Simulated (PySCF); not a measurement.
# VF4: changing the method

What do other methods print for VF4?

Computed with PySCF 2.14.0. Level: each script names its method and basis.

3 further runs of the same task are left out: 3 that didn't finish.

## Step 1: The system as given

VF4: 5 atoms, charge 0, spin multiplicity 2.

Bond lengths: V1–F2 1.723 Å, V1–F3 1.723 Å, V1–F4 1.723 Å, V1–F5 1.723 Å. Angles: F2–V1–F3 105.6°, F2–V1–F4 105.6°, F2–V1–F5 117.5°, F3–V1–F4 117.5°, F3–V1–F5 105.6°, F4–V1–F5 105.6°.

## Step 2: Base script

input.py

```python
from pyscf import gto, scf, mp

mol = gto.M(
    atom='V 0 0 0; F 1.3686 0.104 1.0412; F -1.3684 -0.1041 1.0414; F 0.1041 1.3686 -1.0412; F -0.1042 -1.3684 -1.0414',
    basis='cc-pvdz',
    charge=0,
    spin=1,
    verbose=4,
)
mf = scf.UHF(mol)
mf.level_shift = 0.3
mf.kernel()
mp.MP2(mf, frozen=9).kernel()
mf.dip_moment()
print('orbital energies (hartree):', [e[max(0, n-3):n+3].round(4) for e, n in zip(mf.mo_energy, mol.nelec)])
```

On the command line:

```sh
OMP_NUM_THREADS=1 python input.py
```

What it wrote:

```text
PySCF version 2.14.0

[INPUT] verbose = 4
[INPUT] num. atoms = 5
[INPUT] num. electrons = 59
[INPUT] charge = 0
[INPUT] spin (= nelec alpha-beta = 2S) = 1
[INPUT] symmetry False subgroup None
[INPUT] Mole.unit = angstrom
[INPUT] Symbol           X                Y                Z      unit          X                Y                Z       unit  Magmom
[INPUT]  1 V      0.000000000000   0.000000000000   0.000000000000 AA    0.000000000000   0.000000000000   0.000000000000 Bohr   0.0
[INPUT]  2 F      1.368600000000   0.104000000000   1.041200000000 AA    2.586279174080   0.196531516955   1.967582840897 Bohr   0.0
[INPUT]  3 F     -1.368400000000  -0.104100000000   1.041400000000 AA   -2.585901228855  -0.196720489567   1.967960786122 Bohr   0.0
[INPUT]  4 F      0.104100000000   1.368600000000  -1.041200000000 AA    0.196720489567   2.586279174080  -1.967582840897 Bohr   0.0
[INPUT]  5 F     -0.104200000000  -1.368400000000  -1.041400000000 AA   -0.196909462180  -2.585901228855  -1.967960786122 Bohr   0.0

nuclear repulsion = 345.903101723916
number of shells = 27
number of NR pGTOs = 226
number of NR cGTOs = 99
basis = cc-pvdz
ecp = {}

******** <class 'pyscf.scf.uhf.UHF'> ********
method = UHF
initial guess = minao
damping factor = 0
level_shift factor = 0.3
DIIS = <class 'pyscf.scf.diis.CDIIS'>
diis_start_cycle = 1
diis_space = 8
diis_damp = 0
SCF conv_tol = 1e-09
SCF conv_tol_grad = None
SCF max_cycles = 50
direct_scf = True
direct_scf_tol = 1e-13
number electrons alpha = 30  beta = 29
Set gradient conv threshold to 3.16228e-05
init E= -1339.91103786133
[... the frontier-level lines of each cycle are left out ...]

cycle= 1 E= -1339.72394047921  delta_E= 0.187  |g|= 1.18  |ddm|= 2.43
cycle= 2 E= -1339.02706528837  delta_E= 0.697  |g|= 2.43  |ddm|=  7.3
cycle= 3 E= -1340.41372561069  delta_E= -1.39  |g|= 0.974  |ddm|= 4.74
cycle= 4 E= -1340.76729438607  delta_E= -0.354  |g|= 0.247  |ddm|=  1.1
cycle= 5 E= -1340.81326858849  delta_E= -0.046  |g|= 0.0543  |ddm|= 0.599
cycle= 6 E= -1340.81725422347  delta_E= -0.00399  |g|= 0.0212  |ddm|= 0.139
cycle= 7 E= -1340.81794729971  delta_E= -0.000693  |g|= 0.00856  |ddm|= 0.0648
cycle= 8 E= -1340.81806137795  delta_E= -0.000114  |g|= 0.00421  |ddm|= 0.0182
cycle= 9 E= -1340.81809578718  delta_E= -3.44e-05  |g|= 0.00206  |ddm|= 0.00905
cycle= 10 E= -1340.81810814148  delta_E= -1.24e-05  |g|= 0.00104  |ddm|= 0.00601
cycle= 11 E= -1340.8181118205  delta_E= -3.68e-06  |g|= 0.000545  |ddm|= 0.00354
cycle= 12 E= -1340.81811282666  delta_E= -1.01e-06  |g|= 0.000257  |ddm|= 0.00218
cycle= 13 E= -1340.81811299629  delta_E= -1.7e-07  |g|= 0.000119  |ddm|= 0.000816
cycle= 14 E= -1340.81811302321  delta_E= -2.69e-08  |g|= 5.06e-05  |ddm|= 0.000341
cycle= 15 E= -1340.81811302744  delta_E= -4.23e-09  |g|= 1.79e-05  |ddm|= 0.00014
cycle= 16 E= -1340.81811302799  delta_E= -5.53e-10  |g|= 6.4e-06  |ddm|= 5.16e-05
Extra cycle  E= -1340.81811302804  delta_E= -4.82e-11  |g|= 3.41e-06  |ddm|= 1.3e-05
converged SCF energy = -1340.81811302804  <S^2> = 0.75652211  2S+1 = 2.0065115

******** <class 'pyscf.mp.ump2.UMP2'> ********
nocc = (np.int64(21), np.int64(20)), nmo = (90, 90)
frozen orbitals 9
E(UMP2) = -1341.95238945035  E_corr = -1.13427642230587
E(SCS-UMP2) = -1341.88972223803  E_corr = -1.07160920998845
E_corr(same-spin) = -0.334064419359916
E_corr(oppo-spin) = -0.800212002945952
Dipole moment(X, Y, Z, Debye): -0.00034, -0.00034,  0.00003
orbital energies (hartree): [array([-6.742e-01, -6.611e-01, -6.273e-01, -3.960e-02, -2.000e-04,
        1.620e-02]), array([-0.6669, -0.6669, -0.6659, -0.0017,  0.0382,  0.0382])]
```

Run time: 11 s. Hardware: 1 thread of Arm Neoverse N1, shared host; peak memory 0.3 GiB.

Base result: E(SCF) = -1340.818113 Eh, E(MP2) − E(SCF) = -1.13428 Eh, ⟨S²⟩ = 0.757, μ = 0.00 D (of the SCF density).

No search for the lowest state was made; open d or f shells can end in a higher solution.

(Continued in part 2 of 4.)
